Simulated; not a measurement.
# SrO (zincblende type): Wannier functions and tight-binding models

Where do the localised orbitals of SrO (zincblende type) sit, how far are they spread, and how do the settings change that? Plan: PBE, anion s p, 6×6×6; PBE, anion s p, 4×4×4; PBE, anion s p, 8×8×8; PBE, anion p, 6×6×6; PBE, all s p, disentangled, 6×6×6; PBE, cation s and anion p, disentangled, 6×6×6; r2SCAN, anion s p, 6×6×6; r2SCAN, cation s and anion p, disentangled, 6×6×6; r2SCAN, all s p, disentangled, 6×6×6; HSE06, anion s p, 6×6×6; HSE06, cation s and anion p, disentangled, 6×6×6 (level, trial orbitals, Wannier mesh).

Program: an electronic-structure code. Level of theory: plane waves, PAW. These are calculated values, not measurements.

### Step 1. Starting point

Symmetry: F-43m, No. 216, cubic system. The conventional cell has a = 5.585 Å, b = 5.585 Å, c = 5.585 Å, α = 90.00°, β = 90.00°, γ = 90.00°. Sr (site symmetry -43m) has 4 O at 2.42 Å as nearest neighbours. O (site symmetry -43m) has 4 Sr at 2.42 Å as nearest neighbours.

As a file:

```xyz
2
Lattice="0.0000 2.7923 2.7923 2.7923 0.0000 2.7923 2.7923 2.7923 0.0000" Properties=species:S:1:pos:R:3 pbc="T T T"
Sr    0.0000    0.0000    0.0000
O     1.3961    1.3961    1.3961
```

Cell and atoms come from an earlier r2SCAN relaxation.

### Step 2. PBE, anion s p, 6×6×6

File input.yaml:

```yaml
crystal:
  lattice:
    - [0.0, 2.7922805169, 2.7922805169]
    - [2.7922805169, 0.0, 2.7922805169]
    - [2.7922805169, 2.7922805169, 0.0]
  atoms:
    - { symbol: Sr, position: [0.0, 0.0, 0.0] }
    - { symbol: O, position: [0.25, 0.25, 0.25] }
kpoints:
  mp_grid: { grid: [6, 6, 6] }
  band_path:
    path:
      - [[0.0, 0.0, 0.0], [-0.5, -0.5, -1.40510111413e-33], [-0.375, -0.375, 0.25]]
      - [[-0.375, -1.179166583116e-17, 0.375], [0.0, 0.0, 0.0], [-7.861110554107e-18, -7.861110554107e-18, 0.5], [-0.5, -0.25, 0.25], [-0.5, -0.5, -1.40510111413e-33]]
    npoints: 10
hamiltonian:
  xc: pbe
scf:
  occupations: { method: fixed }
  n_extra_bands: 6
output:
  forces: false
  stress: false
  eigenvalues: true
  wannier:
    kmesh: [6, 6, 6]
    projections: [{ species: O, l: s }, { species: O, l: p }]
    minimise: true
    write_hr: true
    conv_tol: 1.0e-08
    max_iter: 3000
```

Launch:

```
> dft run input.yaml --threads 4 --pin off --max-ram 3686MiB --backend cpu --events-out ev --progress --plain --runs-dir out
```

Standard output, shortened:

```text
Warning: RAYON_NUM_THREADS=4 ignored (pool sized by the plan → 4); use --threads N
scf.n_extra_bands = 6 over 8 filled bands (N_el = 16.0): the run solves 14 bands
[...]
Pseudopotentials: kind: paw
Pseudopotential: Sr, paw, valence charge 10, recommended cutoff 420 eV (normal), Sr.paw
Pseudopotential: O, paw, valence charge 6, recommended cutoff 420 eV (normal), O.paw
Functional definition: PBE
[...]
Crystal: 2 atoms, lattice volume = 43.542 Å³
Basis set: ecut = 420 eV, 869 PW (Γ)
Bands: 14, of which v1, the nominal top of the filled ones, is band 8 counted from 1 (7 counted from 0)
Symmetry: 24 space group operations
Space group: F-43m (ITA 216), of the structure as read, at distance tolerance 3.5e-5 Å
[...]
NSCF: frozen V_eff on 19 k-points
the Wannier pass solved 19 of the 216 points of its mesh, and has the states at the others by symmetry: states obtained by the crystal's operations at points that were solved too leave a residual of 1.82e-13 eV (read by the count's bands and the next), within 6.67e-6 eV
SCF converged after 6 iterations
Free energy (F): -4114.339634 eV
[...]
E sigma→0 (E₀):  -4114.339634 eV
Fermi energy:    5.200969 eV
[...]
--- Band table (eV; the first three rows and the last of 16) ---
  k-point 0: bands = ["-26.9532", "-9.5679", "-8.8437", "-8.8437", "-8.8437", "4.3595", "4.3595", "4.3595", "7.7225", "13.2764", "13.2764", "14.5728", "14.5728", "14.5728"]
[...]
Wannier search: line search 1 of at most 3000: gauge-dependent spread (as the search counts it) 0.4315638 Å², largest recent change 5.1e-3 Å² and fall left 5.7e-6 Å² against conv_tol 1.0e-8 Å², 0 stops escaped
```

Wall time 2.3 s (4 threads of Arm Neoverse N1, shared host); peak memory 0.27 GiB.

wannier.win, as written (k points left out):

```
! dft wannier90 interface
! projections by site (counted from 0) and shell: 1 2S, 1 2P
! states of the run's bands (counted from 1): 2-2, 6-8
! their least projectability: 0.4834
num_bands = 4
num_wann  = 4
num_iter  = 2000
conv_tol = 1e-8
conv_window = 5
guiding_centres = true
write_hr = true

begin unit_cell_cart
Ang
  0.0  2.7922805169  2.7922805169
  2.7922805169  0.0  2.7922805169
  2.7922805169  2.7922805169  0.0
end unit_cell_cart

begin atoms_frac
Sr  0.0  0.0  0.0
O  0.25  0.25  0.25
end atoms_frac

mp_grid = 6 6 6
```

wannier.win names the bands that the functions span: 2, 6-8 (counted from 1; 8 are filled).

The head of wannier.spreads.toml:

```toml
omega_i_ang2 = 6.47614661033829
omega_d_ang2 = 0.017868936248888714
omega_od_ang2 = 0.24628964917711868
omega_total_ang2 = 6.740305195764297
least_projectability = 0.48342715337567277
b_vectors_match_mmn = true
n_iter = 30
converged = true
rejected_fitted_steps = 2
```

The functions (centres in Å, on-site energies from the top of the filled bands):

```tsv
n	x	y	z	spread (Å²)	on-site (eV)	nearest atoms	distance (Å)
1	1.526	1.526	1.266	1.685	-4.442	O2	0.23
2	1.526	1.266	1.526	1.685	-4.442	O2	0.23
3	1.266	1.266	1.266	1.685	-4.442	O2	0.23
4	1.266	1.526	1.526	1.685	-4.442	O2	0.23
```

### Step 3. PBE, anion s p, 4×4×4

input.yaml, as its differences from that of step 2:

```diff
@@ -25,3 +25,3 @@
   wannier:
-    kmesh: [6, 6, 6]
+    kmesh: [4, 4, 4]
     projections: [{ species: O, l: s }, { species: O, l: p }]
```

Launch:

```
> dft run input.yaml --threads 4 --pin off --max-ram 3686MiB --backend cpu --events-out ev --progress --plain --runs-dir out
```

Standard output, shortened:

```text
Warning: RAYON_NUM_THREADS=4 ignored (pool sized by the plan → 4); use --threads N
scf.n_extra_bands = 6 over 8 filled bands (N_el = 16.0): the run solves 14 bands
[...]
[... 4 set-up lines as earlier in the session ...]
[...]
Crystal: 2 atoms, lattice volume = 43.542 Å³
[...]
SCF converged after 6 iterations
Free energy (F): -4114.339634 eV
[...]
E sigma→0 (E₀):  -4114.339634 eV
Fermi energy:    5.200969 eV
[...]
--- Band table (eV; the first three rows and the last of 16) ---
  k-point 0: bands = ["-26.9532", "-9.5679", "-8.8437", "-8.8437", "-8.8437", "4.3595", "4.3595", "4.3595", "7.7225", "13.2764", "13.2764", "14.5728", "14.5728", "14.5728"]
[...]
Wannier search: line search 1 of at most 3000: gauge-dependent spread (as the search counts it) 0.4968628 Å², largest recent change 3.5e-3 Å² and fall left 5.2e-6 Å² against conv_tol 1.0e-8 Å², 0 stops escaped
```

Run time: 1.9 s. Hardware: 4 threads of Arm Neoverse N1, shared host; peak memory 0.27 GiB.

wannier.win names the bands that the functions span: 2, 6-8 (counted from 1; 8 are filled).

The head of wannier.spreads.toml:

```toml
omega_i_ang2 = 5.886738008627603
omega_d_ang2 = 0.012389135678340447
omega_od_ang2 = 0.3056318371301556
omega_total_ang2 = 6.204758981436099
least_projectability = 0.4834271533719153
b_vectors_match_mmn = true
n_iter = 35
converged = true
rejected_fitted_steps = 1
```

The functions (centres in Å, on-site energies from the top of the filled bands):

```tsv
n	x	y	z	spread (Å²)	on-site (eV)	nearest atoms	distance (Å)
1	1.525	1.525	1.525	1.551	-4.441	O2	0.22
2	1.525	1.268	1.268	1.551	-4.441	O2	0.22
3	1.268	1.525	1.268	1.551	-4.441	O2	0.22
4	1.268	1.268	1.525	1.551	-4.441	O2	0.22
```

### Step 4. PBE, anion s p, 8×8×8

input.yaml, as its differences from that of step 3:

```diff
@@ -25,3 +25,3 @@
   wannier:
-    kmesh: [4, 4, 4]
+    kmesh: [8, 8, 8]
     projections: [{ species: O, l: s }, { species: O, l: p }]
@@ -31 +31,5 @@
     max_iter: 3000
+  write_density: true
+  write_potential: true
+  elf: true
+  volumetric_format: npy
```

Launch:

```
> dft run input.yaml --threads 4 --pin off --max-ram 3686MiB --backend cpu --events-out ev --progress --plain --runs-dir out
```

Standard output, shortened:

```text
Warning: RAYON_NUM_THREADS=4 ignored (pool sized by the plan → 4); use --threads N
scf.n_extra_bands = 6 over 8 filled bands (N_el = 16.0): the run solves 14 bands
[...]
[... 4 set-up lines as earlier in the session ...]
[...]
Crystal: 2 atoms, lattice volume = 43.542 Å³
[...]
SCF converged after 6 iterations
Free energy (F): -4114.339634 eV
[...]
E sigma→0 (E₀):  -4114.339634 eV
Fermi energy:    5.200969 eV
[...]
--- Band table (eV; the first three rows and the last of 16) ---
  k-point 0: bands = ["-26.9532", "-9.5679", "-8.8437", "-8.8437", "-8.8437", "4.3595", "4.3595", "4.3595", "7.7225", "13.2764", "13.2764", "14.5728", "14.5728", "14.5728"]
[...]
Wannier search: line search 1 of at most 3000: gauge-dependent spread (as the search counts it) 0.4058844 Å², largest recent change 5.7e-3 Å² and fall left 3.7e-6 Å² against conv_tol 1.0e-8 Å², 0 stops escaped
```

It took 3.1 s on 4 threads of Arm Neoverse N1, shared host; peak memory 0.32 GiB.

wannier.win names the bands that the functions span: 2, 6-8 (counted from 1; 8 are filled).

The head of wannier.spreads.toml:

```toml
omega_i_ang2 = 6.70927253759163
omega_d_ang2 = 0.016564402909636157
omega_od_ang2 = 0.21743900021201945
omega_total_ang2 = 6.943275940713286
least_projectability = 0.48342715330846625
b_vectors_match_mmn = true
n_iter = 27
converged = true
rejected_fitted_steps = 0
```

The functions (centres in Å, on-site energies from the top of the filled bands):

```tsv
n	x	y	z	spread (Å²)	on-site (eV)	nearest atoms	distance (Å)
1	1.523	1.523	1.269	1.736	-4.442	O2	0.22
2	1.523	1.269	1.523	1.736	-4.442	O2	0.22
3	1.269	1.269	1.269	1.736	-4.442	O2	0.22
4	1.269	1.523	1.523	1.736	-4.442	O2	0.22
```

### Step 5. PBE, anion p, 6×6×6

input.yaml, as its differences from that of step 4:

```diff
@@ -25,4 +25,4 @@
   wannier:
-    kmesh: [8, 8, 8]
-    projections: [{ species: O, l: s }, { species: O, l: p }]
+    kmesh: [6, 6, 6]
+    projections: [{ species: O, l: p }]
     minimise: true
```

Launch:

```
> dft run input.yaml --threads 4 --pin off --max-ram 3686MiB --backend cpu --events-out ev --progress --plain --runs-dir out
```

Standard output, shortened:

```text
Warning: RAYON_NUM_THREADS=4 ignored (pool sized by the plan → 4); use --threads N
scf.n_extra_bands = 6 over 8 filled bands (N_el = 16.0): the run solves 14 bands
[...]
[... 4 set-up lines as earlier in the session ...]
[...]
Crystal: 2 atoms, lattice volume = 43.542 Å³
[...]
SCF converged after 6 iterations
Free energy (F): -4114.339634 eV
[...]
E sigma→0 (E₀):  -4114.339634 eV
Fermi energy:    5.200969 eV
[...]
--- Band table (eV; the first three rows and the last of 16) ---
  k-point 0: bands = ["-26.9532", "-9.5679", "-8.8437", "-8.8437", "-8.8437", "4.3595", "4.3595", "4.3595", "7.7225", "13.2764", "13.2764", "14.5728", "14.5728", "14.5728"]
[...]
Wannier search: line search 1 of at most 3000: gauge-dependent spread (as the search counts it) 0.0447060 Å², largest recent change 6.5e-4 Å² and fall left 2.3e-8 Å² against conv_tol 1.0e-8 Å², 0 stops escaped
```

It took 2.2 s on 4 threads of Arm Neoverse N1, shared host; peak memory 0.28 GiB.

wannier.win names the bands that the functions span: 6-8 (counted from 1; 8 are filled).

The head of wannier.spreads.toml:

```toml
omega_i_ang2 = 4.081845640166584
omega_d_ang2 = 0.00911473374373921
omega_od_ang2 = 0.025412380477762286
omega_total_ang2 = 4.1163727543880855
least_projectability = 0.8801585466076876
b_vectors_match_mmn = true
n_iter = 25
converged = true
rejected_fitted_steps = 2
```

The functions (centres in Å, on-site energies from the top of the filled bands):

```tsv
n	x	y	z	spread (Å²)	on-site (eV)	nearest atoms	distance (Å)
1	1.376	1.386	1.386	1.372	-0.597	O2	0.02
2	1.406	1.416	1.386	1.372	-0.597	O2	0.02
3	1.406	1.386	1.416	1.372	-0.597	O2	0.02
```

### Step 6. PBE, all s p, disentangled, 6×6×6

input.yaml, as its differences from that of step 5:

```diff
@@ -19,3 +19,3 @@
   occupations: { method: fixed }
-  n_extra_bands: 6
+  n_extra_bands: 8
 output:
@@ -26,3 +26,7 @@
     kmesh: [6, 6, 6]
-    projections: [{ species: O, l: p }]
+    projections:
+      - { species: O, l: s }
+      - { species: O, l: p }
+      - { species: Sr, l: s }
+      - { species: Sr, l: p }
     minimise: true
@@ -31,2 +35,3 @@
     max_iter: 3000
+    disentanglement: { window: [-20.8, 23.72], frozen_window: [-2.8, 9.22] }
   write_density: true
```

Launch:

```
> dft run input.yaml --threads 4 --pin off --max-ram 3686MiB --backend cpu --events-out ev --progress --plain --runs-dir out
```

Standard output:

```text
Warning: RAYON_NUM_THREADS=4 ignored (pool sized by the plan → 4); use --threads N
Sr: the file doesn't list 5p, so it is added from the neutral free atom; the dataset's partial waves leave at most 9.3e-5 of an orbital's norm unspanned inside its sphere
scf.n_extra_bands = 8 over 8 filled bands (N_el = 16.0): the run solves 16 bands
Engine: dft, aarch64-unknown-linux-gnu
[... 4 set-up lines as earlier in the session ...]
  parameter kappa = 0.804
  parameter beta = 0.06672455060314922
  exchange = pbe_x(kappa = kappa, mu = beta*pi^2/3)
  correlation = pbe_c(beta = beta)
Crystal: 2 atoms, lattice volume = 43.542 Å³
Basis set: ecut = 420 eV, 869 PW (Γ)
Bands: 16, of which v1, the nominal top of the filled ones, is band 8 counted from 1 (7 counted from 0)
[... 2 set-up lines as earlier in the session ...]
k-points: 16 of 216 (time reversal used)
Non-local potential: Sr, projectors of the file, l = 0: 3, l = 1: 2, l = 2: 2
Non-local potential: O, projectors of the file, l = 0: 2, l = 1: 2, l = 2: 1
PAW form: soft (Blöchl's): semilocal exchange-correlation on the pseudo side does not see the compensation charge
PAW one-centre angular grid: Sr, 110 points (default); XC on 64 Gauss nodes
PAW one-centre angular grid: O, 110 points (default); XC on 64 Gauss nodes
Initial density: superposition of atomic densities (neutral atoms: chi_scale 0, normalization atom), corrected by the library's trained network
Initial wavefunctions: pseudopotential atomic-orbital guess
Functional: x = pbe(κ = 0.804, μ = 0.2195149727645171), c = pbe(β = 0.06672455060314922)
SCF iter   1: F=—  HF=-4114.338797 eV  |F-HF|=—  |Δ(HF+E_count)|=         —  Δρ=1.69e-3  dr2=1.59e-3  ethr=1.77e-3  ⟨swp⟩=6.1  Hψ=1524  notcnv=0  defer=92
preconditioner: auto → none  [insulator: Δε(μ)=2.540 eV  Ē_g=18.012 eV  n_scr=14 (ndim 8)  ℏωp=21.1 eV  f_vac=0.085  ε∞_Penn≈2.4]
SCF iter   2: F=—  HF=-4114.339673 eV  |F-HF|=—  |Δ(HF+E_count)|=   8.76e-4  Δρ=2.12e-3  dr2=1.54e-3  ethr=9.93e-6  ⟨swp⟩=2.7  Hψ=512  notcnv=0  defer=94
SCF iter   3: F=—  HF=-4114.339475 eV  |F-HF|=—  |Δ(HF+E_count)|=   1.98e-4  Δρ=3.89e-4  dr2=5.71e-5  ethr=9.65e-6  ⟨swp⟩=2.0  Hψ=308  notcnv=0  defer=93
SCF iter   4: F=—  HF=-4114.339629 eV  |F-HF|=—  |Δ(HF+E_count)|=   1.54e-4  Δρ=5.21e-5  dr2=1.10e-6  ethr=3.57e-7  ⟨swp⟩=2.4  Hψ=362  notcnv=0  defer=93
iter 5 did not close the SCF: its close was put off for the readings that it lacked (scf_convergence_deferred on its scf_iter line)
SCF iter   5: F=-4114.339634 eV  HF=-4114.339634 eV  |F-HF|=1.32e-7  |Δ(HF+E_count)|=   4.82e-6  Δρ=1.13e-5  dr2=2.93e-8  ethr=6.86e-9  ⟨swp⟩=2.0  Hψ=341  notcnv=0  defer=94
SCF iter   6: F=-4114.339634 eV  HF=-4114.339634 eV  |F-HF|=3.64e-12  |Δ(HF+E_count)|=   1.61e-7  Δρ=1.39e-6  dr2=4.39e-10  ethr=1.83e-10  ⟨swp⟩=8.5  Hψ=1743  notcnv=0
SCF 1 converged in 6 iterations: F = -4114.339634 eV  dr2 = 4.39e-10
NSCF: frozen V_eff on 62 k-points
NSCF: frozen V_eff on 19 k-points
the Wannier pass solved 19 of the 216 points of its mesh, and has the states at the others by symmetry: states obtained by the crystal's operations at points that were solved too leave a residual of 3.72e-13 eV (read by the count's bands and the next), within 6.67e-6 eV
NSCF: frozen V_eff on 19 k-points
the Wannier pass solved 19 of the 216 points of its mesh, and has the states at the others by symmetry: states obtained by the crystal's operations at points that were solved too leave a residual of 3.17e-13 eV (read by the count's bands and the next), within 6.67e-6 eV
SCF converged after 6 iterations
Free energy (F): -4114.339634 eV
Harris-Foulkes:  -4114.339634 eV  (|F-HF|=3.64e-12)
Internal energy: -4114.339634 eV  (E = F + TS)
E sigma→0 (E₀):  -4114.339634 eV
Fermi energy:    5.200984 eV
--- Per-component energies (eV) ---
  E_band       = -99.202909
  E_kinetic    = 422.404737
  E_local      = -1077.868292  (includes V_loc(G=0)·N_el)
  E_nonlocal   = 250.055767
  E_hartree    = 320.279248
  E_xc         = -248.915633
  E_vxc        = -258.520614  (∫ρ·V_xc dr)
  E_paw        = -2852.339150  (= ΣΔE_a)
  E_vpaw       = -75.835669  (= ΣTr[D̂ρ^β])
  E_aug_tail   = 0.002396  (compensation charges beyond the density's cutoff)
  E_ewald      = -927.958707
  E_smearing   = -0.000000  (= −TS)
  E_closure    = -0.000000  (closes the sum)
  Σ components = -4114.339634   (vs F -4114.339634, Δ=0.00e0)
--- Band table (eV; the first three rows and the last of 16) ---
  k-point 0: bands = ["-26.9532", "-9.5679", "-8.8437", "-8.8437", "-8.8437", "4.3595", "4.3595", "4.3595", "7.7226", "13.2763", "13.2763", "14.5727", "14.5727", "14.5727", "20.2094", "20.2094"]
  k-point 1: bands = ["-26.9381", "-10.0765", "-8.8659", "-8.8659", "-8.3942", "4.2234", "4.4475", "4.4475", "8.5658", "12.8279", "12.8279", "14.0196", "15.1188", "15.1188", "18.2399", "20.7898"]
  k-point 2: bands = ["-26.9076", "-10.6393", "-8.9096", "-8.9096", "-7.9655", "4.3098", "4.6054", "4.6054", "9.9287", "12.6655", "12.6655", "13.0299", "15.3223", "15.3223", "16.9857", "21.9886"]
  k-point 15: bands = ["-26.8721", "-10.9910", "-9.1717", "-9.0771", "-7.4269", "4.1550", "4.8654", "5.2010", "9.7930", "10.9099", "13.9356", "14.8575", "15.9677", "16.9324", "17.6190", "19.1711"]
Wannier search: line search 1 of at most 3000: gauge-dependent spread (as the search counts it) 33.0874145 Å², largest recent change 1.7e1 Å² and fall left 3.3e0 Å² against conv_tol 1.0e-8 Å², 0 stops escaped
```

It took 19 s on 4 threads of Arm Neoverse N1, shared host; peak memory 0.36 GiB.

wannier.win, as written (k points left out):

```
! dft wannier90 interface
! projections by site (counted from 0) and shell: 1 2S, 1 2P, 0 5S, 0 5P
! states of the run's bands (counted from 1): 1-2, 6-19
num_bands = 16
num_wann  = 8
num_iter  = 2000
conv_tol = 1e-8
conv_window = 5
dis_win_min = -20.8
dis_win_max = 23.72
dis_froz_min = -2.8
dis_froz_max = 9.22
dis_num_iter = 10000
guiding_centres = true
write_hr = true

begin unit_cell_cart
Ang
  0.0  2.7922805169  2.7922805169
  2.7922805169  0.0  2.7922805169
  2.7922805169  2.7922805169  0.0
end unit_cell_cart

begin atoms_frac
Sr  0.0  0.0  0.0
O  0.25  0.25  0.25
end atoms_frac

mp_grid = 6 6 6
```

The windows are typed on the program's own energy scale, on which the last band filled by count tops at 5.20 eV.

The head of wannier.spreads.toml:

```toml
omega_i_ang2 = 13.731481617217412
omega_d_ang2 = 0.02735408003414496
omega_od_ang2 = 0.719540736334824
omega_total_ang2 = 14.47837643358638
least_projectability = 0.00041124108960073266
b_vectors_match_mmn = true
n_iter = 59
converged = true
rejected_fitted_steps = 1
dis_converged = true
dis_n_iter = 100
dis_n_moved = 1
dis_level_miss = 0.00593588439280154
```

The functions (centres in Å, on-site energies from the top of the filled bands):

```tsv
n	x	y	z	spread (Å²)	on-site (eV)	nearest atoms	distance (Å)
1	-1.249	1.543	-1.249	1.362	-3.852	O2	0.25
2	1.543	1.249	1.249	1.362	-3.852	O2	0.25
3	1.249	1.249	1.543	1.362	-3.852	O2	0.25
4	1.249	1.543	1.249	1.362	-3.852	O2	0.25
5	0.321	0.321	-0.321	2.258	8.218	Sr1	0.56
6	-0.321	0.321	0.321	2.258	8.218	Sr1	0.56
7	0.321	-0.321	0.321	2.258	8.218	Sr1	0.56
8	-0.321	-0.321	-0.321	2.258	8.218	Sr1	0.56
```

The least projectability is 0.00: some state is hardly reached by the trial orbitals.

(Part 1 of 2 ends here.)
